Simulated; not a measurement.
**C2H3B2F: ladder of methods at one geometry**

How do the methods compare on C2H3B2F, in result and in cost? Wanted for C2H3B2F: a ladder of methods at one geometry. SMILES: BC1=CB1F.

Program: the Python package of the program. The levels of theory stand in the script. These are calculated values, not measurements.

## (1) The structure

Bond lengths: B1–C2 1.492 Å, C2–C3 1.397 Å, C2–B4 1.561 Å, C3–B4 1.578 Å, B4–F5 1.376 Å, B1–H6 1.220 Å, B1–H7 1.218 Å, C3–H8 1.051 Å. Angles: B1–C2–C3 148.6°, B1–C2–B4 147.2°, C3–C2–B4 64.2°, C2–B1–H6 122.8°, C2–B1–H7 122.2°, H6–B1–H7 115.0°, C2–C3–B4 62.9°, C2–C3–H8 153.4°, B4–C3–H8 143.5°, C2–B4–C3 52.9°, C2–B4–F5 153.1°, C3–B4–F5 153.9°.

The script holds or builds the structure itself.

## (2) The code

File methods.py:

```python
'''One geometry of C2H3B2F, method by method.'''

from pathlib import Path

import dft as az
import numpy as np

BASIS = 'cc-pVDZ'


def main() -> None:
    geometry_ang = [
        ('B', (-1.0235, 1.1327, -0.2122)),
        ('C', (-0.0774, -0.0007, 0.0055)),
        ('C', (0.1303, -1.3178, 0.4225)),
        ('B', (1.3938, -0.5154, -0.0765)),
        ('F', (2.7216, -0.3874, -0.4137)),
        ('H', (-2.2141, 1.059, 0.0439)),
        ('H', (-0.6589, 2.204, -0.6635)),
        ('H', (-0.1796, -2.2316, 0.8381)),
    ]
    mol = az.Crystal.molecule()
    for symbol, xyz in geometry_ang:
        mol = mol.atom(symbol, xyz)

    model = mol.calculation().basis(gaussian=BASIS)

    print('functional    E (Ha)        dipole (D)   HOMO (eV)  LUMO (eV)')
    for name in ['r2scan', 'pbe0', 'blyp', 'r2scan0', 'lda', 'revpbe']:
        data = model.functional(name).forces().orbitals().run(runs_dir='runs').report
        lines = Path(data['orbitals_path']).read_text().splitlines()
        field_of = lambda key: [line.split('=')[1].strip() for line in lines if line.startswith(key)]
        orbitals = [(27.211386 * float(e), s, float(n)) for e, s, n in zip(field_of('Ene='), field_of('Spin='), field_of('Occup='))]
        homo = max(e for e, _, n in orbitals if n > 0.5)
        lumo = min(e for e, _, n in orbitals if n < 0.5)
        dipole = 4.803205 * np.linalg.norm(data['charge_distribution']['dipole_moment_e_ang'])
        print(f'{name:10s} {data["free_energy_ev"] / 27.211386246:14.6f} {dipole:9.3f} {homo:11.3f} {lumo:10.3f}')


if __name__ == '__main__':
    main()
```

## (3) The input behind the calls

The engine receives this input (first run):

```yaml
crystal:
  periodic: [false, false, false]
  atoms:
    - { symbol: B, position_ang: [-1.0235, 1.1327, -0.2122] }
    - { symbol: C, position_ang: [-0.0774, -0.0007, 0.0055] }
    - { symbol: C, position_ang: [0.1303, -1.3178, 0.4225] }
    - { symbol: B, position_ang: [1.3938, -0.5154, -0.0765] }
    - { symbol: F, position_ang: [2.7216, -0.3874, -0.4137] }
    - { symbol: H, position_ang: [-2.2141, 1.059, 0.0439] }
    - { symbol: H, position_ang: [-0.6589, 2.204, -0.6635] }
    - { symbol: H, position_ang: [-0.1796, -2.2316, 0.8381] }
basis:
  gaussian:
    orbitals: cc-pVDZ
hamiltonian:
  xc: r2scan
output:
  orbitals: {}
  forces: true
```

## (4) Launch

Started as:

```bash
$ python methods.py
```

The program printed:

```text
functional    E (Ha)        dipole (D)   HOMO (eV)  LUMO (eV)
r2scan        -227.383478     1.448      -5.871     -3.680
pbe0          -227.246522     1.506      -6.957     -2.944
blyp          -227.438658     1.379      -5.502     -3.697
r2scan0       -227.360806     1.540      -7.107     -2.808
lda           -225.564513     1.426      -5.739     -4.195
revpbe        -227.442863     1.371      -5.577     -3.814
```

Run time: 16 s. Hardware: 1 thread of Arm Neoverse V2, shared host; peak memory 0.23 GiB.

## (5) What changed from run to run

The engine's inputs for some of the other runs:

Run 3, against run 1:

```diff
@@ -16 +16 @@
-  xc: r2scan
+  xc: blyp
```

Run 4, against run 1:

```diff
@@ -16 +16 @@
-  xc: r2scan
+  xc: r2scan0
```

Run 5, against run 1:

```diff
@@ -16 +16 @@
-  xc: r2scan
+  xc: lda
```

## (6) Run by run

From the records of these 6 runs:

```csv
run,functional,energy (eV),SCF cycles,CPU time (s)
1,r2scan,-6187.4196,18,3.6
2,pbe0,-6183.6929,18,2.5
3,blyp,-6188.9212,17,1.8
4,r2scan0,-6186.8027,18,4.2
5,lda,-6137.9231,17,1.1
6,revpbe,-6189.0356,17,1.8
```

Totals under unlike functionals or potentials can't be compared directly.

The fields below are those of run 1.

## (7) The molecule's orbitals and density

Orbitals, density, ELF and potential are computed afterwards from the orbital file.

Frontier orbitals at r2SCAN/cc-pVDZ, with the share of their density that lies nearest to each atom:

```csv
orbital,energy (eV),lies on
HOMO-1,-7.98,H7 32 %; H6 19 %; C3 17 %
HOMO,-5.87,"B4 28 %; C2, C3 about 21 % each; F5 8 %"
LUMO,-3.68,B1 37 %; C3 24 %; C2 17 %
```

ELF in a plane through or near 8 of the atoms.

Values, 10 rows by 14 columns:
```
0.00 0.00 0.00 0.00 0.00 0.00 0.00 0.00 0.00 0.00 0.00 0.00 0.00 0.00
0.00 0.00 0.00 0.00 0.00 0.00 0.00 0.00 0.00 0.00 0.00 0.00 0.00 0.00
0.00 0.00 0.05 0.43 0.72 0.36 0.01 0.00 0.02 0.64 0.81 0.26 0.00 0.00
0.00 0.00 0.31 0.86 0.53 0.53 0.24 0.14 0.12 1.00 1.00 0.99 0.08 0.00
0.00 0.00 0.02 0.20 0.40 0.82 0.92 0.75 0.65 0.57 0.94 0.43 0.03 0.00
0.00 0.00 0.02 0.40 0.92 0.86 0.65 0.33 0.93 0.11 0.96 0.88 0.15 0.00
0.00 0.00 0.00 0.07 0.66 0.55 0.62 0.50 0.13 0.83 1.00 1.00 0.59 0.00
0.00 0.00 0.00 0.17 0.97 1.00 0.73 0.08 0.00 0.18 0.88 0.63 0.02 0.00
0.00 0.00 0.00 0.02 0.62 0.82 0.18 0.01 0.00 0.00 0.00 0.00 0.00 0.00
0.00 0.00 0.00 0.00 0.00 0.00 0.00 0.00 0.00 0.00 0.00 0.00 0.00 0.00
```
The map spans 9.9 Å across and 9.0 Å up, centred on the molecule. Atoms in the plane (x, y in Å): B1 (1.5, 0.1), C2 (0.1, -0.1), C3 (-1.0, -0.9), B4 (-1.3, 0.6), F5 (-2.2, 1.7), H6 (2.3, -0.8), H7 (2.1, 1.2), H8 (-1.5, -1.9).

log10 of the density (e/Å³) in the same plane.

Ten even steps from '0' (-4.0) to '9' (1.9):
```
0000000000000000000000000000
0000000000000000000000000000
0000001111000000000000000000
0000133444321101112221100000
0001345665432222223332211000
0002456776543333344444321000
0013467897654443455654432100
0003456777665554556765432100
0002345668976666666665432100
0001234566767787679665432110
0001234566667997677665533110
0001234566777766666776543210
0000123556776655455665432110
0000123557766544344444432100
0000123456655433223333221000
0000012345544322112222110000
0000011233333211000110000000
0000000111211000000000000000
0000000000000000000000000000
0000000000000000000000000000
```
The map spans 9.9 Å across and 9.0 Å up, centred on the molecule. Atoms in the plane (x, y in Å): B1 (1.5, 0.1), C2 (0.1, -0.1), C3 (-1.0, -0.9), B4 (-1.3, 0.6), F5 (-2.2, 1.7), H6 (2.3, -0.8), H7 (2.1, 1.2), H8 (-1.5, -1.9).

On the surface of density 0.002 e/bohr³ the electrostatic potential runs from -0.71 V near F5 to 1.60 V near B1.

## (8) Results

| quantity | value |
| --- | --- |
| runs compared | 6 |
| HOMO-LUMO gap of the mean field (r2SCAN/cc-pVDZ) | 2.19 eV |

**Reading.** All 6 runs converged, in 17 to 18 cycles. Reading the output:
- The geometry is a force-field or estimated start, not a minimum of this method, and the basis set is short of its limit. A lower total doesn't mark the better method: functionals have no common bound, and MP2 and coupled cluster aren't variational.
- Levels such as HOMO and LUMO are orbital energies: with these approximate functionals they aren't the ionisation energy and electron affinity, and their gap isn't the fundamental gap.
